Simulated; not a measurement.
# GeNH4Cl (SMILES [NH2][GeH2][Cl]): BHLYP/cc-pVDZ

Aim: the vertical ionisation energy of GeNH4Cl at BHLYP/cc-pVDZ, from 2 runs. 

The results are computed with an electronic-structure code.

68 further runs of the same task are left out: 68 set aside as unsound or not needed.

## (1) Starting point

GeNH4Cl has 7 atoms, charge 0, and is taken as a singlet. As SMILES, `[NH2][GeH2][Cl]`. The coordinates come from a PBE0-D4/def2-TZVP relaxation. This is one conformer, not always the lowest.

Bond lengths: N1–Ge2 1.818 Å, Ge2–Cl3 2.176 Å, N1–H4 1.010 Å, N1–H5 1.010 Å, Ge2–H6 1.530 Å, Ge2–H7 1.530 Å. Angles: N1–Ge2–Cl3 112.8°, N1–Ge2–H6 108.7°, N1–Ge2–H7 108.7°, Cl3–Ge2–H6 105.8°, Cl3–Ge2–H7 105.8°, Ge2–N1–H4 115.0°, Ge2–N1–H5 115.0°, H6–Ge2–H7 115.1°, H4–N1–H5 109.1°.

## (2) The energy at BHLYP/cc-pVDZ

Contents of input.yaml:

```yaml
crystal:
  periodic: [false, false, false]
  atoms:
    - symbol: "N"
      position_ang: [-0.792900, 0.515500, -0.722700]
    - symbol: Ge
      position_ang: [0.579900, 0.003300, 0.353200]
    - symbol: Cl
      position_ang: [0.394500, -2.054600, 1.034500]
    - symbol: H
      position_ang: [-1.700900, 0.526800, -0.279600]
    - symbol: H
      position_ang: [-0.858900, 0.014700, -1.597700]
    - symbol: H
      position_ang: [0.559300, 0.864900, 1.617200]
    - symbol: H
      position_ang: [1.880200, 0.061300, -0.450600]
basis:
  gaussian: {orbitals: cc-pVDZ}
hamiltonian: {xc: {name: BHLYP}}
accuracy: high
total_charge: 0
output: {orbitals: {seedname: orbitals}}
```

Command:

```bash
dft run input.yaml --threads 1 --pin off --max-ram 3480MiB --events-out events.jsonl --progress --plain --runs-dir runs
```

The program printed:

```text
Warning: RAYON_NUM_THREADS=1 ignored (pool sized by the plan → 1); use --threads N
Functional definition: BHLYP
  name "BHLYP"
  parameter a = 0.5
  exchange = (1 - a)*b88_x + a*exact_x
  correlation = lyp_c
1818 factors; integrals over basis functions are off by at most 4.5e-9 eV
mean field evaluation 1: about -70591.5236 eV, gradient 4.2e1 eV
mean field evaluation 2: about -70590.3264 eV, gradient 4.7e1 eV
mean field evaluation 4: about -70595.1081 eV, gradient 1.2e0 eV
mean field evaluation 8: about -70595.3464 eV, gradient 1.3e-1 eV
mean field evaluation 16: about -70595.3465 eV, gradient 4.2e-5 eV
mean field -70595.34648020 eV, -2594.3311319029 hartree, gradient 4.0e-8 eV, S^2 0.000000; 0 other end points of the search recorded, 0 dependent functions left out
reference -70595.34650616 eV, -2594.3311328570 hartree; 30, 30 occupied and 49, 49 virtual orbitals, 1818 factors
Total energy: -70595.34650616 eV, -2594.3311328570 hartree
```

Run time: 9.3 s. Hardware: 1 thread of Arm Neoverse V1, shared host; peak memory 0.28 GiB.

## (3) The doublet cation, same level

Contents of input.yaml:

```yaml
crystal:
  periodic: [false, false, false]
  atoms:
    - {symbol: N, position_ang: [-0.792900, 0.515500, -0.722700]}
    - {symbol: Ge, position_ang: [0.579900, 0.003300, 0.353200]}
    - {symbol: Cl, position_ang: [0.394500, -2.054600, 1.034500]}
    - {symbol: H, position_ang: [-1.700900, 0.526800, -0.279600]}
    - {symbol: H, position_ang: [-0.858900, 0.014700, -1.597700]}
    - {symbol: H, position_ang: [0.559300, 0.864900, 1.617200]}
    - {symbol: H, position_ang: [1.880200, 0.061300, -0.450600]}
basis:
  gaussian:
    orbitals: cc-pVDZ
accuracy: high
magnetization:
  spin_polarized: true
  initial_magnetization: 1
total_charge: 1
output:
  orbitals: {seedname: orbitals}
hamiltonian:
  xc: {name: BHLYP}
```

Command:

```bash
dft run input.yaml --threads 1 --pin off --max-ram 3480MiB --events-out events.jsonl --progress --plain --runs-dir runs
```

The program printed:

```text
Warning: RAYON_NUM_THREADS=1 ignored (pool sized by the plan → 1); use --threads N
[... 5 set-up lines as earlier in the session ...]
1817 factors; integrals over basis functions are off by at most 4.5e-9 eV
mean field evaluation 1: about -70575.4420 eV, gradient 4.5e1 eV
mean field evaluation 2: about -70560.6359 eV, gradient 6.7e1 eV
mean field evaluation 4: about -70584.0002 eV, gradient 5.8e0 eV
mean field evaluation 8: about -70584.3262 eV, gradient 2.5e-1 eV
mean field evaluation 16: about -70584.3347 eV, gradient 1.4e-3 eV
mean field evaluation 32: about -70585.1331 eV, gradient 1.4e0 eV
mean field -70585.34484758 eV, -2593.9635786833 hartree, gradient 1.6e-8 eV, S^2 0.762981; 4 other end points of the search recorded, 0 dependent functions left out
reference -70585.34487327 eV, -2593.9635796276 hartree; 30, 29 occupied and 49, 50 virtual orbitals, 1817 factors
Total energy: -70585.34487327 eV, -2593.9635796276 hartree
```

It took 19 s on 1 thread of Arm Neoverse V1, shared host; peak memory 0.41 GiB.

## (4) What came out

At BHLYP/cc-pVDZ:

```
                                          quantity           value
                     singlet GeNH4Cl: total energy  -2594.33113 Eh
                      singlet GeNH4Cl: HOMO energy        -9.07 eV
                      singlet GeNH4Cl: LUMO energy         1.54 eV
                    singlet GeNH4Cl: HOMO–LUMO gap        10.61 eV
                      doublet cation: total energy  -2593.96358 Eh
doublet cation: HOMO energy (highest over α and β)       -15.19 eV
 doublet cation: LUMO energy (lowest over α and β)       -11.03 eV
                              doublet cation: ⟨S²⟩           0.763
vertical ionisation energy (to the doublet cation)       10.002 eV
```

What this shows: Removing an electron at fixed nuclei costs 10.00 eV (965 kJ/mol). −ε(HOMO) before ionisation, 9.07 eV, is 0.93 eV below this ionisation energy.
